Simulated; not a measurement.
Consider vertical energies of changing the electron count of C2H6O2Si, SMILES C[SiH2]C(=O)O (the DFT code, driven from Python).

Script `ip_c2h6o2si.py`:
```python
"""Removing and adding an electron on C2H6O2Si at fixed geometry."""

import dft as az


def energy_of(molecule, charge=0, unpaired=0):
    calc = (
        molecule.calculation()
        .basis(gaussian="def2-SVPD")
        .functional("b3lyp")
        .scf(lower_state_search="standard")
    )
    if charge:
        calc = calc.charge(charge)
    if unpaired:
        calc = calc.spin("collinear", total=unpaired)
    report = calc.run(threads=1, backend="cpu").report
    if report["published_state_doubts"]:
        print("  doubts:", report["published_state_doubts"])
    return report["free_energy_ev"]

GEOMETRY = """
C    -1.08020    1.23790    0.39880
Si    0.47230    0.35060    0.43300
C     0.40070   -1.20650   -0.63050
O    -0.51280   -1.48280   -1.22970
O     1.52660   -2.01270   -0.71200
H    -1.95140    0.68200    0.76040
H    -1.34910    1.59160   -0.62990
H    -1.03810    2.20150    0.99820
H     1.56370    1.28850    0.02070
H     0.78770    0.03050    1.87990
H     1.24590   -2.73740   -1.26830
"""


def main() -> None:
    system = az.Crystal.molecule()
    for line in GEOMETRY.strip().splitlines():
        symbol, *xyz = line.split()
        system = system.atom(symbol, [float(v) for v in xyz])

    # total-energy differences at one geometry
    parent = energy_of(system, 0, 0)
    cation = energy_of(system, 1, 1)
    print(f"E(N)   = {parent:.5f} eV")
    print(f"E(N-1) = {cation:.5f} eV  (1 unpaired)")
    print(f"vertical ionisation energy {cation - parent:.3f} eV")
    anion = energy_of(system, -1, 1)
    print(f"E(N+1) = {anion:.5f} eV  (1 unpaired)")
    print(f"vertical electron affinity {parent - anion:.3f} eV" + ("" if anion < parent else " (unbound in this basis)"))
    print(f"fundamental gap IP - EA = {cation + anion - 2 * parent:.3f} eV")


if __name__ == "__main__":
    main()
```

What does it cost to change the electron count at this fixed geometry?

At this unrelaxed geometry removing an electron costs 10.37 eV and an added one is unbound in this basis (by 1.16 eV).

The output:

```console
$ python ip_c2h6o2si.py
E(N)   = -14137.37411 eV
E(N-1) = -14127.00837 eV  (1 unpaired)
vertical ionisation energy 10.366 eV
E(N+1) = -14136.21081 eV  (1 unpaired)
vertical electron affinity -1.163 eV (unbound in this basis)
fundamental gap IP - EA = 11.529 eV
```

Reading the output:
- The settings weren't tested for convergence.
- The geometry is a force-field or estimated start, not a minimum of this method, and the basis set is short of its limit. All parts are taken at fixed geometry, without zero-point energy. At an unrelaxed start these energies can be a whole eV from those at the minimum, and a small affinity can change sign.
- b3lyp holds the VWN-RPA fit, as in Gaussian; the form of ORCA and Turbomole is b3lyp5.
- A negative electron affinity means that the anion is unbound here; its size hangs on the basis and tends to about zero as the basis grows, and so does its part in any gap built on it.
- It ran for 97 s on 1 thread of Arm Neoverse V1 (shared host), peak memory 0.57 GiB.
